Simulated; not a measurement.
# ZrPRu: a line through a two-coordinate scan

Aim: follow the energy of ZrPRu (P-62m, No. 189; 9 atoms in the cell) along one coordinate, lattice constant c, with the other held at lattice constant a (and b) = 6.474 Å.

Computed with an electronic-structure code (DFT PBE, scalar-relativistic, plane waves, PAW, unless a step's input says otherwise).

17 further runs of the same task are left out: 1 that didn't finish, 16 set aside as unsound or not needed.

## 1. The system as given

The structure is hexagonal, space group P-62m (No. 189). Conventional cell: a = 6.474 Å, b = 6.474 Å, c = 3.810 Å, α = 90.00°, β = 90.00°, γ = 120.00°. Zr (site symmetry m2m) is surrounded by 5 P at 2.69 to 2.72 Å and 6 Ru at 2.91 to 3.02 Å. Around P (site symmetry -6) lie 3 Ru at 2.50 Å and 6 Zr at 2.72 Å. Around P (site symmetry -62m) lie 6 Ru at 2.48 Å and 3 Zr at 2.69 Å. Around Ru (site symmetry m2m) lie 4 P at 2.48 to 2.50 Å and 2 Ru at 2.74 Å.

Coordinates:

```cif
data_structure
_symmetry_space_group_name_H-M 'P 1'
_symmetry_Int_Tables_number 1
_cell_length_a 6.4736
_cell_length_b 6.4736
_cell_length_c 3.8103
_cell_angle_alpha 90.000
_cell_angle_beta 90.000
_cell_angle_gamma 120.000
_cell_volume 138.28
loop_
_atom_site_label
_atom_site_type_symbol
_atom_site_fract_x
_atom_site_fract_y
_atom_site_fract_z
_atom_site_occupancy
Zr1 Zr 0.41561 0.41561 0.00000 1
Zr2 Zr 0.58439 0.00000 0.00000 1
Zr3 Zr 0.00000 0.58439 0.00000 1
P1 P 0.66667 0.33333 0.50000 1
P2 P 0.33333 0.66667 0.50000 1
P3 P 0.00000 0.00000 0.00000 1
Ru1 Ru 0.75556 0.75556 0.50000 1
Ru2 Ru 0.24444 0.00000 0.50000 1
Ru3 Ru 0.00000 0.24444 0.50000 1
```

It goes back to an entry of the Materials Project, which need not be the stable form.

This cell was relaxed beforehand with the same method: volume 15.36 Å³/atom, gap on the mesh none (metal).

## 2. The scan

The energy is mapped over the lattice constants a and c of the conventional cell.

The axes are (1) lattice constant a (and b): 7 values from 6.020 to 6.927 Å; (2) lattice constant c: 7 values from 3.506 to 4.115 Å.

Nothing else is relaxed (fractional coordinates fixed). Energies count from the relaxed crystal. Points are written as (first, second).

## 3. Grid point (6.474 Å, 3.506 Å)

Contents of input.yaml:

```yaml
crystal:
  lattice:
    - [6.4735566025, 0.0, 0.0]
    - [-3.2367783012, 5.6062644706, 0.0]
    - [0.0, 0.0, 3.5055]
  atoms:
    - { symbol: Zr, position: [0.4156112565, 0.4156112565, 0.0] }
    - { symbol: Zr, position: [0.5843887435, 0.0, 0.0] }
    - { symbol: Zr, position: [0.0, 0.5843887435, 0.0] }
    - { symbol: P, position: [0.6666666667, 0.3333333333, 0.5] }
    - { symbol: P, position: [0.3333333333, 0.6666666667, 0.5] }
    - { symbol: P, position: [0.0, 0.0, 0.0] }
    - { symbol: Ru, position: [0.7555550948, 0.7555550948, 0.5] }
    - { symbol: Ru, position: [0.2444449052, 0.0, 0.5] }
    - { symbol: Ru, position: [0.0, 0.2444449052, 0.5] }
basis:
  ecutwfc: 420
kpoints:
  mp_grid: { grid: [9, 9, 10] }
hamiltonian:
  xc: pbe
scf:
  occupations: { method: gaussian, width: 0.15 }
output:
  forces: true
  stress: true
  eigenvalues: true
```

Run with:

```bash
> dft run input.yaml --threads 4 --pin off --max-ram 8192MiB --backend cpu --events-out ev --progress --plain --runs-dir out
```

Further runs follow: the other points of the line.

Before running it: what results should come out? Wanted: for each run, lattice constant c; energy; slope; pressure; largest force on an atom.

As calculated:

```
lattice constant c (Å)  step  energy (meV/atom)  slope (meV/atom per Å)  pressure (GPa)  largest force on an atom (eV/Å)
                 3.506     3                113                    −776            21.2                             0.44
                 3.607     4                 48                    −494            13.0                             0.27
                 3.709     5                 11                    −231             6.0                             0.12
                 3.810     –                  0                      −1             0.0                             0.01
                 3.912     6                 10                     197            −5.1                             0.14
                 4.013     7                 39                     366            −9.4                             0.26
                 4.115     8                 84                     507           −12.9                             0.37
```

Energies count from the relaxed crystal. Rows without a step come from runs not printed here or follow by symmetry. Slopes come from the forces (and the stress, where the cell changes), not from differences of energies.

**Reading.** The lowest point of the line is at 3.810 Å, 0 meV/atom from the zero. A fit to energies and slopes at the lowest point and its two neighbours puts the minimum at 3.8103 Å, with a curvature of about 2100 meV/atom per Å². The highest point computed, at 3.506 Å, lies 113 meV/atom above the lowest. This is one cut through a surface in two coordinates; it holds the lowest point sampled, which need not be a minimum. A rigid map gives upper bounds: relaxing the other coordinates can only lower a point.

Time and hardware: 9 timed runs behind this (inputs of 9 atoms; 1 unconverged or failed) lasted 13 s to 12 min of wall time each (median 15 s), on 4 threads of Arm Neoverse V2. Of these: PBE single point (6 runs), 13 to 15 s each; PBE cell relaxation, 57 s. Each time covers all that its run computed. The hosts were shared, so the times are rough. The program was a development build.
